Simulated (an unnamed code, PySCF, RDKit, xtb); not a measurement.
**Which structure has the formula BeH2O?**

Given the formula BeH2O and nothing else, which arrangement of the atoms is the most stable in the gas at 298.15 K, and what are its properties?

The funnel: GFN2-xTB relaxations, single points with a density functional, relaxations at PBE0-D4/def2-TZVP, harmonic vibrations, and a last energy at a higher level. All values are calculated.

4 further runs of the same task are left out: 4 set aside as unsound or not needed.

### Step 1. Candidates

A program enumerates the bonding patterns with one Lewis structure each (two rings at most, one unusual centre or charged pair), with their diastereomers. O–O, O–halogen and N–halogen bonds and N–N–N chains are not drawn. That gives 1 candidate.

```csv
label,SMILES,spin
c479,[BeH][OH],singlet
```

Candidates are built by distance geometry, with a force field where one applies, in up to four conformers (letters a to d). 16 starts with atoms placed at random are added, to find patterns that the rules miss.

### Step 2. Search with GFN2-xTB

All 17 starts are relaxed the same way. One of them, c199 (atoms placed at random), in full:

Input file start.xyz:

```xyz
4
c199
Be     0.323210    -0.014210    -0.179930
O      0.817260     1.196890     0.954030
H      0.077920    -0.607940     1.277590
H     -0.322320     0.931820     1.177020
```

Launch:

```console
$ xtb start.xyz --gfn 2 --opt
```

The program printed (excerpt; [...] marks lines left out):

```text
* xtb version 6.7.1
[...]
          :  # basis functions                  10          :
[...]
          :  # electrons                        10          :
[...]
          :  Hamiltonian                  GFN2-xTB          :
[...]
          :  net charge                          0          :
          :  unpaired electrons                  0          :
[...]
   *** convergence criteria satisfied after 51 iterations ***
[...]
   *** GEOMETRY OPTIMIZATION CONVERGED AFTER 22 ITERATIONS ***
[...]
   *** convergence criteria satisfied after 3 iterations ***
[...]
         ::                     SUMMARY                     ::
         :::::::::::::::::::::::::::::::::::::::::::::::::::::
         :: total energy              -5.828044850052 Eh    ::
         :: gradient norm              0.000232892406 Eh/a0 ::
         :: HOMO-LUMO gap              8.200297539676 eV    ::
         ::.................................................::
         :: SCC energy                -5.881725330002 Eh    ::
         :: -> isotropic ES           -0.011657874995 Eh    ::
         :: -> anisotropic ES          0.005179816672 Eh    ::
         :: -> anisotropic XC         -0.006005448877 Eh    ::
         :: -> dispersion             -0.000687451990 Eh    ::
         :: repulsion energy           0.053680479950 Eh    ::
         :: add. restraining           0.000000000000 Eh    ::
         :: total charge               0.000000000000 e     ::
         :::::::::::::::::::::::::::::::::::::::::::::::::::::
[...]
         5        2.0000           -0.4176812             -11.3657 (HOMO)
         6                         -0.1163258              -3.1654 (LUMO)
[...]
     #   Z          covCN         q      C6AA      α(0)
     1   4 Be       1.618     0.569    14.181     8.919
     2   8 O        1.538    -0.612    25.535     6.817
     3   1 H        0.887    -0.243    14.738     6.009
     4   1 H        0.807     0.285     0.767     1.375
[...]
     #   Z sym  total        # sym  WBO       # sym  WBO       # sym  WBO
 ---------------------------------------------------------------------------
     1   4 Be   2.134 --     2 O    1.185     3 H    0.936
     2   8 O    2.086 --     1 Be   1.185     4 H    0.901
     3   1 H    0.941 --     1 Be   0.936
     4   1 H    0.919 --     2 O    0.901
 ---------------------------------------------------------------------------
[...]
molecular dipole:
                 x           y           z       tot (Debye)
 q only:       -0.021       0.236       0.032
   full:       -0.086       0.915       0.116       2.356
molecular quadrupole (traceless):
[...]
          | TOTAL ENERGY               -5.828044850052 Eh   |
          | GRADIENT NORM               0.000232892406 Eh/α |
          | HOMO-LUMO GAP               8.200297539676 eV   |
           -------------------------------------------------
[...]
```

### Step 3. The minima found

17 of the 17 relaxations converged; 14 ended on a minimum already found. 3 distinct structures remain:

```csv
label,start,SMILES after,spin,energy (kcal/mol)
c479a,drawn and random,[BeH][OH],singlet,0.0
c790,random,[BeH][OH],singlet,0.2
c577,random,[H][H][Be][O] ‡,singlet,73.6
```

‡ marks the bonded skeleton alone, with all bonds drawn single: no Lewis structure was assigned that passes a check against the bond lengths.

### Step 4. Single points on the low minima

A choice of the minima (the low ones first, few conformers of a pattern, up to a cap) and the lowest that fell apart get a single point at r2SCAN-D4/def2-SVP on the tight-binding geometry, and one at HF/STO-3G for comparison. The lowest singlets are also tried as triplets at the same geometry (label ending in t). The first, c479a:

Input file input.yaml:

```yaml
crystal:
  periodic: [false, false, false]
  atoms:
    - symbol: Be
      position_ang: [-0.131389, 1.866835, -1.394524]
    - symbol: O
      position_ang: [1.181899, 2.190572, -1.635721]
    - symbol: H
      position_ang: [-1.339571, 1.568903, -1.173375]
    - symbol: H
      position_ang: [2.080771, 2.413214, -1.800403]
basis:
  gaussian: {orbitals: def2-SVP}
magnetization: {spin_polarized: false, initial_magnetization: 0}
hamiltonian: {xc: r2scan, dispersion: d4}
scf: {lower_state_search: off}
```

Launch:

```console
$ dft run input.yaml --threads 1 --pin off --max-ram 2610MiB --events-out events.jsonl --progress --plain --runs-dir runs
```

The program printed:

```text
Warning: RAYON_NUM_THREADS=1 ignored (pool sized by the plan → 1); use --threads N
Functional definition: r2SCAN
  name "r2SCAN"
  parameter k0 = 0.174
  parameter k1 = 0.065
  parameter a1 = 4.9479
  exchange = r2scan_x(k0 = k0, k1 = k1, a1 = a1)
  correlation = r2scan_c
these checks for a lower state are left out or cut short: stability, starts, cluster_reference, orbital_swaps, neighbouring_geometries, increment
393 factors; their error is unknown
mean field evaluation 1: about -2473.1368 eV, gradient 5.5e1 eV
mean field evaluation 2: about -2446.0688 eV, gradient 1.2e2 eV
mean field evaluation 4: about -2478.5358 eV, gradient 2.3e0 eV
mean field evaluation 8: about -2478.5370 eV, gradient 8.8e-3 eV
mean field -2478.53698764 eV, -91.0845542832 hartree, gradient 9.4e-7 eV, S^2 0.000000; 0 other end points of the search recorded, 0 dependent functions left out
reference -2478.53700053 eV, -91.0845547569 hartree; 7, 7 occupied and 26, 26 virtual orbitals, 393 factors
Total energy: -2478.54390531 eV, -91.0848085026 hartree
Checks for a lower state left out: stability, starts, cluster_reference, orbital_swaps, neighbouring_geometries, increment
```

Wall time 3.6 s (1 thread of Intel Xeon Platinum 8259CL at 2.50GHz (Skylake/Cascade Lake), shared host).

Relative energies in kcal/mol, each column from its lowest structure that stays in one piece:

```csv
label,SMILES,spin,GFN2-xTB,HF/STO-3G,r2SCAN-D4/def2-SVP
c479a,[BeH][OH],singlet,0.0,0.0,0.0
c790,[BeH][OH],singlet,0.2,0.5,0.4
c577,[H][H][Be][O] ‡,singlet,73.6,117.3,90.2
c577t,[H][H][Be][O] ‡,triplet,–,–,139.3
c479at,[BeH][OH],triplet,–,–,173.4
```

‡ marks the bonded skeleton alone, with all bonds drawn single: no Lewis structure was assigned that passes a check against the bond lengths.

### Step 5. Relaxing the best candidates

3 candidates are relaxed at PBE0-D4/def2-TZVP (chosen among the lowest in one piece). The first, c479a:

Input file input.yaml:

```yaml
crystal:
  periodic: [false, false, false]
  atoms:
    - {symbol: Be, position_ang: [-0.131389, 1.866835, -1.394524]}
    - {symbol: O, position_ang: [1.181899, 2.190572, -1.635721]}
    - {symbol: H, position_ang: [-1.339571, 1.568903, -1.173375]}
    - {symbol: H, position_ang: [2.080771, 2.413214, -1.800403]}
basis:
  gaussian:
    orbitals: def2-TZVP
total_charge: 0
magnetization:
  spin_polarized: false
  initial_magnetization: 0
hamiltonian:
  xc: pbe0
  dispersion: d4
scf:
  lower_state_search: "off"
relax:
  f_tol: 0.003
```

Launch:

```console
$ dft run input.yaml --threads 1 --pin off --max-ram 2610MiB --events-out events.jsonl --progress --plain --runs-dir runs
```

The program printed (excerpt; [...] marks lines left out):

```text
Warning: RAYON_NUM_THREADS=1 ignored (pool sized by the plan → 1); use --threads N
[...]
Functional definition: PBE0
  name "PBE0"
[...]
380 factors; their error is unknown
[...]
mean field -2479.96406824 eV, -91.1369985276 hartree, gradient 9.7e-7 eV, S^2 0.000000; 0 other end points of the search recorded, 0 dependent functions left out
[...]
reference -2479.96410452 eV, -91.1369998609 hartree; 7, 7 occupied and 55, 55 virtual orbitals, 380 factors
relax step   1: F+E_penalty+E_count = -2479.98780175 eV  Δ(F+E_penalty+E_count) = +0.000e0 eV  max|allowed force component| = 1.190e0 eV/Å  Δτ_max = 0.0000 Å  (13 SCF iters, accepted)
[...]
relax step   4: F+E_penalty+E_count = -2480.03118708 eV  Δ(F+E_penalty+E_count) = -1.278e-5 eV  max|allowed force component| = 1.090e-3 eV/Å  Δτ_max = 0.0010 Å  (11 SCF iters, accepted)
[...]
relax step  12: F+E_penalty+E_count = -2480.06058852 eV  Δ(F+E_penalty+E_count) = -6.349e-3 eV  max|allowed force component| = 4.875e-2 eV/Å  Δτ_max = 0.0825 Å  (18 SCF iters, accepted)
[...]
relax step  13: F+E_penalty+E_count = -2480.06069201 eV  Δ(F+E_penalty+E_count) = -1.035e-4 eV  max|allowed force component| = 1.792e-3 eV/Å  Δτ_max = 0.0043 Å  (20 SCF iters, accepted)
Total energy: -2480.06072984 eV, -91.1405507759 hartree
Atom 0 at    -0.073520     1.823754    -1.416004 Å, force     0.001645     0.000942    -0.000194 eV/Å
Atom 1 at     1.297833     1.918420    -1.712434 Å, force    -0.001792    -0.000052     0.000419 eV/Å
Atom 2 at    -1.373114     1.679614    -1.145093 Å, force     0.000062    -0.000530    -0.000121 eV/Å
Atom 3 at     1.940510     2.617735    -1.730492 Å, force     0.000085    -0.000361    -0.000103 eV/Å
Dipole moment:     0.206164     0.255434    -0.000067 e Å
Checks for a lower state left out: stability, starts, cluster_reference, orbital_swaps, neighbouring_geometries, increment
```

It took 13 s on 1 thread of Intel Xeon Platinum 8259CL at 2.50GHz (Skylake/Cascade Lake), shared host.

Energy change by step (eV): 0.0000, -0.0389, -0.0434, -0.0434, -0.0438, -0.0443, -0.0451, -0.0492, -0.0494, -0.0176, -0.0664, -0.0728, -0.0729.

After the run. Bond lengths: Be1–O2 1.406 Å, Be1–H3 1.335 Å, O2–H4 0.950 Å. Angles: Be1–O2–H4 135.5°, O2–Be1–H3 177.6°.

### Step 6. Ranking at PBE0-D4/def2-TZVP

```csv
label,spin,r2SCAN-D4/def2-SVP (kcal/mol),"PBE0-D4/def2-TZVP, relaxed (kcal/mol)",time,note
c790,singlet,0.4,0.0,11 s,same minimum as c479a
c479a,singlet,0.0,0.0,13 s,
c577,singlet,90.2,77.3,12 s,rearranged to [O][Be]1[H][H]1 ‡
```

‡ marks the bonded skeleton alone, with all bonds drawn single: no Lewis structure was assigned that passes a check against the bond lengths.

c790: Bond lengths: Be1–O2 1.406 Å, Be1–H3 1.335 Å, O2–H4 0.950 Å. Angles: Be1–O2–H4 135.5°, O2–Be1–H3 177.6°.

c479a: Bond lengths: Be1–O2 1.406 Å, Be1–H3 1.335 Å, O2–H4 0.950 Å. Angles: Be1–O2–H4 135.5°, O2–Be1–H3 177.6°.

c577: Bond lengths: Be1–O2 1.325 Å, H3–H4 0.785 Å.

### Step 7. Harmonic analysis of the finalists

The lowest few in one piece go on as finalists. Harmonic vibrations at PBE0-D4/def2-TZVP test each finalist and give the zero-point energy and the thermal terms. The first, c479a:

Input file input.yaml:

```yaml
crystal:
  periodic: [false, false, false]
  atoms:
    - {symbol: Be, position_ang: [-0.073520, 1.823754, -1.416004]}
    - {symbol: O, position_ang: [1.297833, 1.918420, -1.712434]}
    - {symbol: H, position_ang: [-1.373114, 1.679614, -1.145093]}
    - {symbol: H, position_ang: [1.940510, 2.617735, -1.730492]}
basis:
  gaussian:
    orbitals: def2-TZVP
total_charge: 0
hamiltonian:
  xc: pbe0
  dispersion: d4
scf:
  lower_state_search: off
phonons: {}
```

Launch:

```console
$ dft run input.yaml --threads 1 --pin off --max-ram 2610MiB --events-out events.jsonl --progress --plain --runs-dir runs
```

The program printed (excerpt; [...] marks lines left out):

```text
Warning: RAYON_NUM_THREADS=1 ignored (pool sized by the plan → 1); use --threads N
Functional definition: PBE0
  name "PBE0"
[...]
380 factors; their error is unknown
[...]
mean field -2480.03778919 eV, -91.1397077229 hartree, gradient 2.3e-6 eV, S^2 0.000000; 0 other end points of the search recorded, 0 dependent functions left out
[...]
reference -2480.03782702 eV, -91.1397091129 hartree; 7, 7 occupied and 55, 55 virtual orbitals, 380 factors
[...]
380 factors; their error is unknown
[...]
mean field -2480.03764680 eV, -91.1397024900 hartree, gradient 2.8e-6 eV, S^2 0.000000; 0 other end points of the search recorded, 0 dependent functions left out
[...]
reference -2480.03768464 eV, -91.1397038808 hartree; 7, 7 occupied and 55, 55 virtual orbitals, 380 factors
[...]
380 factors; their error is unknown
[...]
380 factors; their error is unknown
mean field -2480.03778919 eV, -91.1397077226 hartree, gradient 1.9e-6 eV, S^2 0.000000; 0 other end points of the search recorded, 0 dependent functions left out
[...]
reference -2480.03782701 eV, -91.1397091125 hartree; 7, 7 occupied and 55, 55 virtual orbitals, 380 factors
Total energy: -2480.06072849 eV, -91.1405507266 hartree
Atom 0 at    -0.073520     1.823754    -1.416004 Å, force     0.001628     0.000919    -0.000145 eV/Å
Atom 1 at     1.297833     1.918420    -1.712434 Å, force    -0.001811    -0.000051     0.000380 eV/Å
Atom 2 at    -1.373114     1.679614    -1.145093 Å, force     0.000068    -0.000521    -0.000142 eV/Å
Atom 3 at     1.940510     2.617735    -1.730492 Å, force     0.000114    -0.000347    -0.000093 eV/Å
Dipole moment:     0.206164     0.255434    -0.000067 e Å
Vibrations: 389.68 574.43 576.05 1210.99 2165.77 4044.15 cm⁻¹, zero-point energy 0.555515 eV
Checks for a lower state left out: stability, starts, cluster_reference, orbital_swaps, neighbouring_geometries, increment
```

It took 16 s on 1 thread of Intel Xeon Platinum 8259CL at 2.50GHz (Skylake/Cascade Lake), shared host.

### Step 8. Thermal terms of the finalists

At 298.15 K and 1 atm, ideal gas, rigid rotor and harmonic oscillator:

```csv
label,SMILES,spin,point group,lowest mode (cm⁻¹),zero-point (kcal/mol),G − E (kcal/mol)
c479a,[BeH][OH],singlet,Cs,390,12.8,-0.6
c577,[O][Be]1[H][H]1 ‡,singlet,C2v,127,11.7,-1.8
```

‡ marks the bonded skeleton alone, with all bonds drawn single: no Lewis structure was assigned that passes a check against the bond lengths.

### Step 9. Energies at the top level

Each finalist gets a single point at CCSD(T)/def2-TZVPP.

c479a, CCSD(T)/def2-TZVPP:

input.yaml, as its differences from that of step 7:

```diff
@@ -8,10 +8,3 @@
 basis:
-  gaussian:
-    orbitals: def2-TZVP
-total_charge: 0
-hamiltonian:
-  xc: pbe0
-  dispersion: d4
-scf:
-  lower_state_search: off
-phonons: {}
+  gaussian: {orbitals: def2-TZVPP}
+correlation: {method: ccsd_t, frozen_orbitals: {O: 1, Be: 0, H: 0}}
```

Launch:

```console
$ dft run input.yaml --threads 1 --pin off --max-ram 2610MiB --events-out events.jsonl --progress --plain --runs-dir runs
```

The program printed (excerpt; [...] marks lines left out):

```text
Warning: RAYON_NUM_THREADS=1 ignored (pool sized by the plan → 1); use --threads N
Functional definition: HF
  name "HF"
[...]
506 factors; integrals over basis functions are off by at most 8.2e-4 eV
[...]
mean field -2469.48017355 eV, -90.7517225042 hartree, gradient 1.6e-6 eV, S^2 0.000000; 0 other end points of the search recorded, 0 dependent functions left out
1 core orbitals not correlated: weight in the atoms' cores, before any rotation towards them, 1.000 or more for the frozen orbitals, at most 0.000 for the correlated occupied ones
reference -2469.48017355 eV, -90.7517225042 hartree; 6, 6 occupied and 71, 71 virtual orbitals, 506 factors
second order -8.78851658 eV of doubles, -0.00000000 eV of singles
cycle   1  -8.91207226 eV  change   -1.2e-1 eV  update   6.3e-2
[...]
cycle   9  -9.15864410 eV  change    3.8e-6 eV  update   5.9e-6
perturbative correction -0.24917251 eV, -0.0091569209 hartree
Total energy: -2478.88799016 eV, -91.0974533878 hartree
```

It took 2.9 s on 1 thread of Intel Xeon Platinum 8259CL at 2.50GHz (Skylake/Cascade Lake), shared host.

### Step 10. c577 at CCSD(T)/def2-TZVPP

Input file input.yaml:

```yaml
crystal:
  periodic: [false, false, false]
  atoms:
    - {symbol: Be, position_ang: [-0.273129, -0.289327, -0.287359]}
    - {symbol: O, position_ang: [-1.385450, 0.171166, 0.265570]}
    - {symbol: H, position_ang: [0.799040, -1.115969, -1.071923]}
    - {symbol: H, position_ang: [1.199451, -0.514340, -0.766177]}
basis:
  gaussian:
    orbitals: def2-TZVPP
correlation:
  method: ccsd_t
  frozen_orbitals: {O: 1, Be: 0, H: 0}
```

Launch:

```console
$ dft run input.yaml --threads 1 --pin off --max-ram 2610MiB --events-out events.jsonl --progress --plain --runs-dir runs
```

The program printed (excerpt; [...] marks lines left out):

```text
Warning: RAYON_NUM_THREADS=1 ignored (pool sized by the plan → 1); use --threads N
Functional definition: HF
  name "HF"
[...]
498 factors; integrals over basis functions are off by at most 7.8e-4 eV
[...]
mean field -2465.31336938 eV, -90.5985952754 hartree, gradient 2.2e-6 eV, S^2 0.000000; 0 other end points of the search recorded, 0 dependent functions left out
1 core orbitals not correlated: weight in the atoms' cores, before any rotation towards them, 1.000 or more for the frozen orbitals, at most 0.000 for the correlated occupied ones
reference -2465.31336938 eV, -90.5985952754 hartree; 6, 6 occupied and 71, 71 virtual orbitals, 498 factors
second order -9.76556031 eV of doubles, -0.00000000 eV of singles
cycle   1  -9.31297994 eV  change    4.5e-1 eV  update   1.4e-1
[...]
cycle  14  -9.80720372 eV  change   -7.8e-7 eV  update   2.3e-6
perturbative correction -0.42747649 eV, -0.0157094711 hartree
Total energy: -2475.54804959 eV, -90.9747128357 hartree
```

It took 3.3 s on 1 thread of Intel Xeon Platinum 8259CL at 2.50GHz (Skylake/Cascade Lake), shared host.

### Step 11. The ranking

Energies in kcal/mol from c479a; G adds the thermal terms to the CCSD(T)/def2-TZVPP energy.

```csv
label,SMILES,spin,PBE0-D4/def2-TZVP,HF/def2-TZVPP,MP2/def2-TZVPP,CCSD(T)/def2-TZVPP,G,share at equilibrium,T1
c479a,[BeH][OH],singlet,0.0,0.0,0.0,0.0,0.0,100.0 %,0.011
c577,[O][Be]1[H][H]1 ‡,singlet,77.3,96.1,73.6,77.0,75.8,< 0.1 %,0.028
```

‡ marks the bonded skeleton alone, with all bonds drawn single: no Lewis structure was assigned that passes a check against the bond lengths.

Lowest found: c479a, `[BeH][OH]`, a singlet of point group Cs. Bond lengths: Be1–O2 1.406 Å, Be1–H3 1.335 Å, O2–H4 0.950 Å. Angles: Be1–O2–H4 135.5°, O2–Be1–H3 177.6°.

```xyz
4

Be   -0.0735    1.8238   -1.4160
O     1.2978    1.9184   -1.7124
H    -1.3731    1.6796   -1.1451
H     1.9405    2.6177   -1.7305
```

### Step 12. Density, orbitals and dipole (PBE0/def2-TZVPD)

Input file input.yaml:

```yaml
crystal:
  periodic: [false, false, false]
  atoms:
    - symbol: Be
      position_ang: [-0.073520, 1.823754, -1.416004]
    - symbol: O
      position_ang: [1.297833, 1.918420, -1.712434]
    - symbol: H
      position_ang: [-1.373114, 1.679614, -1.145093]
    - symbol: H
      position_ang: [1.940510, 2.617735, -1.730492]
basis:
  gaussian:
    orbitals: def2-TZVPD
hamiltonian:
  xc: {name: PBE0}
output:
  forces: true
  orbitals: {seedname: orbitals}
```

Launch:

```console
$ dft run input.yaml --threads 1 --pin off --max-ram 2610MiB --events-out events.jsonl --progress --plain --runs-dir runs
```

The program printed (excerpt; [...] marks lines left out):

```text
Warning: RAYON_NUM_THREADS=1 ignored (pool sized by the plan → 1); use --threads N
Functional definition: PBE0
  name "PBE0"
[...]
443 factors; their error is unknown
[...]
mean field -2480.11713163 eV, -91.1426235037 hartree, gradient 5.4e-5 eV, S^2 0.000000; 0 other end points of the search recorded, 0 dependent functions left out
[...]
reference -2480.11716455 eV, -91.1426247134 hartree; 7, 7 occupied and 73, 73 virtual orbitals, 443 factors
Total energy: -2480.11716455 eV, -91.1426247134 hartree
Atom 0 at    -0.073520     1.823754    -1.416004 Å, force     0.003097    -0.014513    -0.003331 eV/Å
Atom 1 at     1.297833     1.918420    -1.712434 Å, force    -0.080390     0.013791     0.020922 eV/Å
Atom 2 at    -1.373114     1.679614    -1.145093 Å, force     0.027325    -0.002342    -0.006717 eV/Å
Atom 3 at     1.940510     2.617735    -1.730492 Å, force     0.049968     0.003065    -0.010875 eV/Å
Dipole moment:     0.179794     0.241294     0.003360 e Å
```

Run time: 1.1 s. Hardware: 1 thread of Intel Xeon Platinum 8259CL at 2.50GHz (Skylake/Cascade Lake), shared host.

(Part 1 of 2 ends here.)
